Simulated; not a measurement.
# C3H9Ga, C2H6Ga, CH3Ga and more: relaxing the atoms and batch of species, part 4 of 4

Aim: for C3H9Ga, C2H6Ga, CH3Ga and more, 10 runs in a chain (relaxing the atoms and batch of species).

DFT PBE0, Gaussian basis def2-TZVPP, and further levels as typed in the inputs.

### Step 10. Relaxing the atoms: C2H5Ga

Contents of input.yaml:

```yaml
relax:
  f_tol: 0.001
  max_steps: 200
crystal:
  periodic: [false, false, false]
  atoms:
    - { symbol: C, position_ang: [-0.868, 0.89547, -1.20725] }
    - { symbol: Ga, position_ang: [0.38467, -1.66898, 3.13645] }
    - { symbol: C, position_ang: [0.8471, -0.73384, 1.4047] }
    - { symbol: H, position_ang: [-0.775, -0.20236, -1.45299] }
    - { symbol: H, position_ang: [0.11482, 1.37982, -1.06155] }
    - { symbol: H, position_ang: [-1.49043, 0.96827, -0.2962] }
    - { symbol: H, position_ang: [0.53557, 0.26066, 1.64339] }
    - { symbol: H, position_ang: [1.26057, -0.90253, 0.42744] }
basis:
  gaussian: { orbitals: def2-TZVPP }
hamiltonian:
  xc: pbe0
```

Command:

```
> dft run input.yaml --threads 8 --pin off --max-ram 24576MiB --backend cpu --events-out ev --progress --plain --runs-dir out
```

Standard output:

```text
Warning: RAYON_NUM_THREADS=8 ignored (pool sized by the plan → 8); use --threads N
The last accepted step is kept in <dir> (removed where the run ends without a failure and the disk answers)
Engine: dft, x86_64-unknown-linux-gnu
Functional definition: PBE0
  parameter a = 0.25
  parameter kappa = 0.804
  parameter beta = 0.06672455060314922
  exchange = (1 - a)*pbe_x(kappa = kappa, mu = beta*pi^2/3) + a*exact_x
  correlation = pbe_c(beta = beta)
1068 factors; their error is unknown
mean field evaluation 1: about -54486.8642 eV, gradient 9.2e1 eV
mean field evaluation 2: about -54173.6216 eV, gradient 2.1e2 eV
mean field evaluation 4: about -54501.1214 eV, gradient 6.3e1 eV
mean field evaluation 8: about -54514.1918 eV, gradient 2.8e1 eV
mean field evaluation 16: about -54518.2748 eV, gradient 1.7e0 eV
mean field -54518.50730266 eV, -2003.5181894012 hartree, gradient 4.9e-6 eV, S^2 0.000000; 0 other end points of the search recorded, 0 dependent functions left out
the calculation of the forces begins
reference -54518.50733269 eV, -2003.5181905050 hartree; 24, 24 occupied and 156, 156 virtual orbitals, 1068 factors
relax step   1: F+E_penalty+E_count = -54518.50730266 eV  Δ(F+E_penalty+E_count) = +0.000e0 eV  max|allowed force component| = 2.416e0 eV/Å  Δτ_max = 0.0000 Å  (65 SCF iters, accepted)
these checks for a lower state are left out or cut short: starts, cluster_reference, orbital_swaps, neighbouring_geometries, increment
1068 factors; their error is unknown
mean field -54519.31862478 eV, -2003.5480049392 hartree, gradient 1.3e-5 eV, S^2 0.000000; 0 other end points of the search recorded, 0 dependent functions left out
the calculation of the forces begins
reference -54519.31865420 eV, -2003.5480060205 hartree; 24, 24 occupied and 156, 156 virtual orbitals, 1068 factors
relax step   2: F+E_penalty+E_count = -54519.31862478 eV  Δ(F+E_penalty+E_count) = -8.113e-1 eV  max|allowed force component| = 1.932e0 eV/Å  Δτ_max = 0.1949 Å  (40 SCF iters, accepted)
these checks for a lower state are left out or cut short: starts, cluster_reference, orbital_swaps, neighbouring_geometries, increment
1068 factors; their error is unknown
mean field evaluation 32: about -54519.4027 eV, gradient 1.1e1 eV
mean field -54519.87426409 eV, -2003.5684243071 hartree, gradient 1.2e-5 eV, S^2 0.000000; 0 other end points of the search recorded, 0 dependent functions left out
the calculation of the forces begins
reference -54519.87429318 eV, -2003.5684253764 hartree; 24, 24 occupied and 156, 156 virtual orbitals, 1068 factors
relax step   3: F+E_penalty+E_count = -54519.87426409 eV  Δ(F+E_penalty+E_count) = -5.556e-1 eV  max|allowed force component| = 1.618e0 eV/Å  Δτ_max = 0.1947 Å  (41 SCF iters, accepted)
these checks for a lower state are left out or cut short: starts, cluster_reference, orbital_swaps, neighbouring_geometries, increment
1068 factors; their error is unknown
mean field -54520.45539027 eV, -2003.5897803003 hartree, gradient 1.0e-5 eV, S^2 0.000000; 0 other end points of the search recorded, 0 dependent functions left out
the calculation of the forces begins
reference -54520.45541952 eV, -2003.5897813755 hartree; 24, 24 occupied and 156, 156 virtual orbitals, 1068 factors
relax step   4: F+E_penalty+E_count = -54520.45539027 eV  Δ(F+E_penalty+E_count) = -5.811e-1 eV  max|allowed force component| = 1.719e0 eV/Å  Δτ_max = 0.1950 Å  (33 SCF iters, accepted)
these checks for a lower state are left out or cut short: starts, cluster_reference, orbital_swaps, neighbouring_geometries, increment
1068 factors; their error is unknown
mean field -54521.44058586 eV, -2003.6259855704 hartree, gradient 9.7e-6 eV, S^2 0.000000; 0 other end points of the search recorded, 0 dependent functions left out
the calculation of the forces begins
reference -54521.44061506 eV, -2003.6259866438 hartree; 24, 24 occupied and 156, 156 virtual orbitals, 1068 factors
relax step   5: F+E_penalty+E_count = -54521.44058586 eV  Δ(F+E_penalty+E_count) = -9.852e-1 eV  max|allowed force component| = 2.350e0 eV/Å  Δτ_max = 0.1949 Å  (33 SCF iters, accepted)
these checks for a lower state are left out or cut short: starts, cluster_reference, orbital_swaps, neighbouring_geometries, increment
1068 factors; their error is unknown
mean field -54522.71540028 eV, -2003.6728341366 hartree, gradient 1.0e-5 eV, S^2 0.000000; 0 other end points of the search recorded, 0 dependent functions left out
the calculation of the forces begins
reference -54522.71542946 eV, -2003.6728352089 hartree; 24, 24 occupied and 156, 156 virtual orbitals, 1068 factors
relax step   6: F+E_penalty+E_count = -54522.71540028 eV  Δ(F+E_penalty+E_count) = -1.275e0 eV  max|allowed force component| = 2.503e0 eV/Å  Δτ_max = 0.1947 Å  (38 SCF iters, accepted)
these checks for a lower state are left out or cut short: starts, cluster_reference, orbital_swaps, neighbouring_geometries, increment
1068 factors; their error is unknown
mean field evaluation 64: about -54523.6165 eV, gradient 3.6e-3 eV
mean field -54523.79653730 eV, -2003.7125651891 hartree, gradient 1.5e-5 eV, S^2 0.000000; 0 other end points of the search recorded, 0 dependent functions left out
the calculation of the forces begins
reference -54523.79656624 eV, -2003.7125662527 hartree; 24, 24 occupied and 156, 156 virtual orbitals, 1068 factors
relax step   7: F+E_penalty+E_count = -54523.79653730 eV  Δ(F+E_penalty+E_count) = -1.081e0 eV  max|allowed force component| = 8.067e-1 eV/Å  Δτ_max = 0.1973 Å  (36 SCF iters, accepted)
these checks for a lower state are left out or cut short: starts, cluster_reference, orbital_swaps, neighbouring_geometries, increment
1068 factors; their error is unknown
mean field -54523.99920376 eV, -2003.7200130443 hartree, gradient 1.4e-5 eV, S^2 0.000000; 0 other end points of the search recorded, 0 dependent functions left out
the calculation of the forces begins
reference -54523.99923239 eV, -2003.7200140962 hartree; 24, 24 occupied and 156, 156 virtual orbitals, 1068 factors
relax step   8: F+E_penalty+E_count = -54523.99920376 eV  Δ(F+E_penalty+E_count) = -2.027e-1 eV  max|allowed force component| = 4.589e-1 eV/Å  Δτ_max = 0.2000 Å  (37 SCF iters, accepted)
these checks for a lower state are left out or cut short: starts, cluster_reference, orbital_swaps, neighbouring_geometries, increment
1068 factors; their error is unknown
mean field -54524.09581870 eV, -2003.7235635776 hartree, gradient 1.4e-5 eV, S^2 0.000000; 0 other end points of the search recorded, 0 dependent functions left out
the calculation of the forces begins
reference -54524.09584716 eV, -2003.7235646236 hartree; 24, 24 occupied and 156, 156 virtual orbitals, 1068 factors
relax step   9: F+E_penalty+E_count = -54524.09581870 eV  Δ(F+E_penalty+E_count) = -9.661e-2 eV  max|allowed force component| = 3.652e-1 eV/Å  Δτ_max = 0.2000 Å  (36 SCF iters, accepted)
these checks for a lower state are left out or cut short: starts, cluster_reference, orbital_swaps, neighbouring_geometries, increment
1068 factors; their error is unknown
mean field -54524.13934369 eV, -2003.7251630917 hartree, gradient 1.8e-5 eV, S^2 0.000000; 0 other end points of the search recorded, 0 dependent functions left out
the calculation of the forces begins
reference -54524.13937201 eV, -2003.7251641324 hartree; 24, 24 occupied and 156, 156 virtual orbitals, 1068 factors
relax step  10: F+E_penalty+E_count = -54524.13934369 eV  Δ(F+E_penalty+E_count) = -4.352e-2 eV  max|allowed force component| = 2.648e-1 eV/Å  Δτ_max = 0.1588 Å  (36 SCF iters, accepted)
these checks for a lower state are left out or cut short: starts, cluster_reference, orbital_swaps, neighbouring_geometries, increment
1068 factors; their error is unknown
mean field evaluation 96: about -54524.1515 eV, gradient 4.6e-1 eV
mean field -54524.15272488 eV, -2003.7256548413 hartree, gradient 2.4e-5 eV, S^2 0.000000; 0 other end points of the search recorded, 0 dependent functions left out
the calculation of the forces begins
reference -54524.15275303 eV, -2003.7256558759 hartree; 24, 24 occupied and 156, 156 virtual orbitals, 1068 factors
relax step  11: F+E_penalty+E_count = -54524.15272488 eV  Δ(F+E_penalty+E_count) = -1.338e-2 eV  max|allowed force component| = 2.845e-2 eV/Å  Δτ_max = 0.1291 Å  (32 SCF iters, accepted)
these checks for a lower state are left out or cut short: starts, cluster_reference, orbital_swaps, neighbouring_geometries, increment
1068 factors; their error is unknown
mean field -54524.14821804 eV, -2003.7254892181 hartree, gradient 1.8e-5 eV, S^2 0.000000; 0 other end points of the search recorded, 0 dependent functions left out
the calculation of the forces begins
reference -54524.14824622 eV, -2003.7254902536 hartree; 24, 24 occupied and 156, 156 virtual orbitals, 1068 factors
relax step  12: F+E_penalty+E_count = -54524.14821804 eV  Δ(F+E_penalty+E_count) = +4.507e-3 eV  max|allowed force component| = 1.944e-1 eV/Å  Δτ_max = 0.0397 Å  (33 SCF iters, rejected (line search))
these checks for a lower state are left out or cut short: starts, cluster_reference, orbital_swaps, neighbouring_geometries, increment
1068 factors; their error is unknown
mean field -54524.15330956 eV, -2003.7256763280 hartree, gradient 1.4e-5 eV, S^2 0.000000; 0 other end points of the search recorded, 0 dependent functions left out
the calculation of the forces begins
reference -54524.15333771 eV, -2003.7256773624 hartree; 24, 24 occupied and 156, 156 virtual orbitals, 1068 factors
relax step  13: F+E_penalty+E_count = -54524.15330956 eV  Δ(F+E_penalty+E_count) = -5.847e-4 eV  max|allowed force component| = 7.739e-3 eV/Å  Δτ_max = 0.0198 Å  (34 SCF iters, accepted)
these checks for a lower state are left out or cut short: starts, cluster_reference, orbital_swaps, neighbouring_geometries, increment
1068 factors; their error is unknown
mean field -54524.15340513 eV, -2003.7256798400 hartree, gradient 1.3e-5 eV, S^2 0.000000; 0 other end points of the search recorded, 0 dependent functions left out
the calculation of the forces begins
reference -54524.15343328 eV, -2003.7256808743 hartree; 24, 24 occupied and 156, 156 virtual orbitals, 1068 factors
relax step  14: F+E_penalty+E_count = -54524.15340513 eV  Δ(F+E_penalty+E_count) = -9.557e-5 eV  max|allowed force component| = 1.022e-3 eV/Å  Δτ_max = 0.0108 Å  (34 SCF iters, accepted)
these checks for a lower state are left out or cut short: starts, cluster_reference, orbital_swaps, neighbouring_geometries, increment
1068 factors; their error is unknown
mean field evaluation 128: about -54524.1534 eV, gradient 7.2e-3 eV
mean field -54524.15341844 eV, -2003.7256803293 hartree, gradient 1.3e-5 eV, S^2 0.000000; 0 other end points of the search recorded, 0 dependent functions left out
the calculation of the forces begins
reference -54524.15344659 eV, -2003.7256813635 hartree; 24, 24 occupied and 156, 156 virtual orbitals, 1068 factors
relax step  15: F+E_penalty+E_count = -54524.15341844 eV  Δ(F+E_penalty+E_count) = -1.331e-5 eV  max|allowed force component| = 1.312e-3 eV/Å  Δτ_max = 0.0057 Å  (32 SCF iters, accepted)
these checks for a lower state are left out or cut short: starts, cluster_reference, orbital_swaps, neighbouring_geometries, increment
1068 factors; their error is unknown
mean field -54524.15330782 eV, -2003.7256762639 hartree, gradient 1.3e-5 eV, S^2 0.000000; 0 other end points of the search recorded, 0 dependent functions left out
the calculation of the forces begins
reference -54524.15333596 eV, -2003.7256772979 hartree; 24, 24 occupied and 156, 156 virtual orbitals, 1068 factors
relax step  16: F+E_penalty+E_count = -54524.15330782 eV  Δ(F+E_penalty+E_count) = +1.106e-4 eV  max|allowed force component| = 3.745e-2 eV/Å  Δτ_max = 0.0027 Å  (34 SCF iters, rejected (line search))
these checks for a lower state are left out or cut short: starts, cluster_reference, orbital_swaps, neighbouring_geometries, increment
1068 factors; their error is unknown
mean field -54524.15341936 eV, -2003.7256803631 hartree, gradient 1.3e-5 eV, S^2 0.000000; 0 other end points of the search recorded, 0 dependent functions left out
the calculation of the forces begins
reference -54524.15344751 eV, -2003.7256813973 hartree; 24, 24 occupied and 156, 156 virtual orbitals, 1068 factors
relax step  17: F+E_penalty+E_count = -54524.15341936 eV  Δ(F+E_penalty+E_count) = -9.196e-7 eV  max|allowed force component| = 1.371e-4 eV/Å  Δτ_max = 0.0008 Å  (34 SCF iters, accepted)
1068 factors; their error is unknown
mean field evaluation 160: about -54524.1532 eV, gradient 4.3e-1 eV
mean field -54524.15341936 eV, -2003.7256803631 hartree, gradient 1.3e-5 eV, S^2 0.000000; 1 other end points of the search recorded, 0 dependent functions left out
the calculation of the forces begins
reference -54524.15344751 eV, -2003.7256813973 hartree; 24, 24 occupied and 156, 156 virtual orbitals, 1068 factors
Total energy: -54524.15344751 eV, -2003.7256813973 hartree
Atom 0 at    -0.415673     0.315556    -0.296439 Å, force    -0.000020     0.000068    -0.000090 eV/Å
Atom 1 at    -0.362034    -1.546732     2.044877 Å, force     0.000083    -0.000057    -0.000001 eV/Å
Atom 2 at     0.516416    -0.168208     0.814729 Å, force    -0.000072    -0.000102     0.000137 eV/Å
Atom 3 at    -0.747160    -0.507433    -0.937050 Å, force    -0.000080    -0.000034    -0.000032 eV/Å
Atom 4 at     0.054832     1.053751    -0.953141 Å, force     0.000059    -0.000027    -0.000056 eV/Å
Atom 5 at    -1.319261     0.784421     0.105179 Å, force    -0.000034     0.000082     0.000000 eV/Å
Atom 6 at     0.856409     0.677216     1.427356 Å, force     0.000002     0.000069     0.000049 eV/Å
Atom 7 at     1.425771    -0.612061     0.388480 Å, force     0.000063     0.000001    -0.000008 eV/Å
Dipole moment:     0.072570     0.074611    -0.052970 e Å
```

Run time: 31 s. Hardware: 8 threads of Intel Xeon Platinum 8259CL at 2.50GHz (Skylake/Cascade Lake), shared host; peak memory 0.44 GiB.

Relaxation path:

| step | E - E(step 1) (eV) | largest force component (eV/Å) |
| --- | --- | --- |
| 1 | 0.0000 | 2.4158 |
| 2 | -0.8113 | 1.9317 |
| 3 | -1.3670 | 1.6180 |
| 4 | -1.9481 | 1.7191 |
| 5 | -2.9333 | 2.3504 |
| 6 | -4.2081 | 2.5026 |
| 7 | -5.2892 | 0.8067 |
| 8 | -5.4919 | 0.4589 |
| 9 | -5.5885 | 0.3652 |
| 10 | -5.6320 | 0.2648 |
| 11 | -5.6454 | 0.0284 |
| 12 | -5.6409 | 0.1944 |
| 13 | -5.6460 | 0.0077 |
| 14 | -5.6461 | 0.0010 |
| 15 | -5.6461 | 0.0013 |
| 16 | -5.6460 | 0.0374 |
| 17 | -5.6461 | 0.0001 |

Step 1 is the start. Steps 12, 16 were tried and not accepted.

Before: Bond lengths: Ga2–C3 2.022 Å, C1–H4 1.129 Å, C1–H5 1.105 Å, C1–H6 1.106 Å, C3–H7 1.069 Å, C3–H8 1.074 Å. Angles: Ga2–C3–H7 99.9°, Ga2–C3–H8 142.6°, H7–C3–H8 117.5°, H4–C1–H5 112.4°, H4–C1–H6 106.8°, H5–C1–H6 111.3°.

After: Bond lengths: C1–C3 1.529 Å, Ga2–C3 2.046 Å, C1–H4 1.094 Å, C1–H5 1.094 Å, C1–H6 1.094 Å, C3–H7 1.098 Å, C3–H8 1.098 Å. Angles: C1–C3–Ga2 112.9°, C1–C3–H7 110.5°, C1–C3–H8 110.5°, Ga2–C3–H7 108.4°, Ga2–C3–H8 108.5°, H7–C3–H8 105.7°, C3–C1–H4 111.8°, C3–C1–H5 112.8°, C3–C1–H6 111.9°, H4–C1–H5 106.6°, H4–C1–H6 106.7°, H5–C1–H6 106.6°.

### Step 11. Batch of species: C3H9Ga, CCSD(T) on Hartree-Fock, Gaussian basis cc-pVTZ

It takes final geometries of earlier steps.

Contents of input.yaml:

```yaml
basis:
  gaussian: { orbitals: cc-pVTZ }
hamiltonian:
  xc: hf
correlation:
  method: ccsd_t
scf:
  omitted_lower_state_checks: [cluster_reference]
batch:
  members: [Ga3.yaml, Ga2.yaml, Ga1.yaml, Ga.yaml, CH3.yaml, CH4.yaml, C2H6.yaml, H.yaml, H2.yaml, Ga2H.yaml, meth.yaml]
# Ga2.yaml, one of 11 members:
crystal:
  periodic: [false, false, false]
  atoms:
    - { symbol: Ga, position_ang: [0.02026052, 0.03073653, -0.43064039] }
    - { symbol: C, position_ang: [1.97343586, -0.02134141, -0.01113135] }
    - { symbol: H, position_ang: [2.10987002, 0.15034559, 1.06066081] }
    - { symbol: H, position_ang: [2.4418036, -0.96612924, -0.28090508] }
    - { symbol: H, position_ang: [2.4734101, 0.79047558, -0.54752356] }
    - { symbol: C, position_ang: [-1.00646408, 1.69486618, -0.0183225] }
    - { symbol: H, position_ang: [-0.91255739, 1.91455189, 1.04923007] }
    - { symbol: H, position_ang: [-0.56600005, 2.52879095, -0.57275725] }
    - { symbol: H, position_ang: [-2.06184859, 1.61816393, -0.27337076] }
magnetization:
  spin_polarized: true
  initial_magnetization: 1
```

Command:

```
> dft run input.yaml --threads 8 --pin off --max-ram 24576MiB --backend cpu --events-out ev --progress --plain --runs-dir out
```

Standard output, cut to the lines that bear on the results:

```text
Warning: RAYON_NUM_THREADS=8 ignored (pool sized by the plan → 8); use --threads N
[...]
Functional definition: HF
[...]
Member 7: Total energy: -13.60051782 eV, -0.4998098113 hartree
Member 7: Checks for a lower state left out: cluster_reference
Member 8: Total energy: -31.90077424 eV, -1.1723318302 hartree
Member 8: Checks for a lower state left out: cluster_reference
Member 3: Total energy: -52337.91811610 eV, -1923.3830148515 hartree
[...]
Member 2: Checks for a lower state left out: cluster_reference
Member 10: Total energy: -54490.33773771 eV, -2002.4829769835 hartree
Member 10: Checks for a lower state left out: cluster_reference
Member 9: Total energy: -54523.75828243 eV, -2003.7111593487 hartree
Member 9: Checks for a lower state left out: cluster_reference
Member 1: Total energy: -54506.41501757 eV, -2003.0738061205 hartree
Member 1: Checks for a lower state left out: cluster_reference
Member 0: Total energy: -55591.89446148 eV, -2042.9644399201 hartree
Member 0: Checks for a lower state left out: cluster_reference
```

It took 13 min on 8 threads of Intel Xeon Platinum 8259CL at 2.50GHz (Skylake/Cascade Lake), shared host; peak memory 7.7 GiB.

### Step 12. Results

This closing draws on all 4 parts.

| step | system | level | energy (eV) | charge | 2S+1 typed | ⟨S²⟩ | dipole (D) | bond (Å) | time |
| --- | --- | --- | --- | --- | --- | --- | --- | --- | --- |
| 2 | C3H9Ga | PBE0, Gaussian basis def2-TZVPP | -55626.505 | 0 | 1 | 0.00 | 0.00 | n/a | 2.9 min |
| 3 | C2H6Ga | unrestricted PBE0, Gaussian basis def2-TZVPP | -54540.188 | 0 | 2 | 0.75 | 0.53 | n/a | 41 s |
| 4 | CH3Ga | PBE0, Gaussian basis def2-TZVPP | -53455.499 | 0 | 1 | 0.00 | 0.42 | n/a | 4.9 s |
| 5 | CH3 | unrestricted PBE0, Gaussian basis def2-TZVPP | -1083.012 | 0 | 2 | 0.75 | 0.00 | n/a | 1.1 s |
| 6 | CH4 | PBE0, Gaussian basis def2-TZVPP | -1101.392 | 0 | 1 | 0.00 | 0.00 | n/a | 1 s |
| 7 | C2H6 | PBE0, Gaussian basis def2-TZVPP | -2170.164 | 0 | 1 | 0.00 | 0.00 | n/a | 5 s |
| 8 | H2 | PBE0, Gaussian basis def2-TZVPP | -31.796 | 0 | 1 | 0.00 | 0.00 | 0.745 | 0.2 s |
| 9 | C2H7Ga | PBE0, Gaussian basis def2-TZVPP | -54557.337 | 0 | 1 | 0.00 | 0.59 | n/a | 3 min |
| 10 | C2H5Ga | PBE0, Gaussian basis def2-TZVPP | -54524.153 | 0 | 1 | 0.00 | 0.56 | n/a | 31 s |

Totals of different systems or levels have different zeros; only balanced differences at one level mean anything.

**Reading.** The rows set the runs side by side; convergence of the settings was not tested in this session.
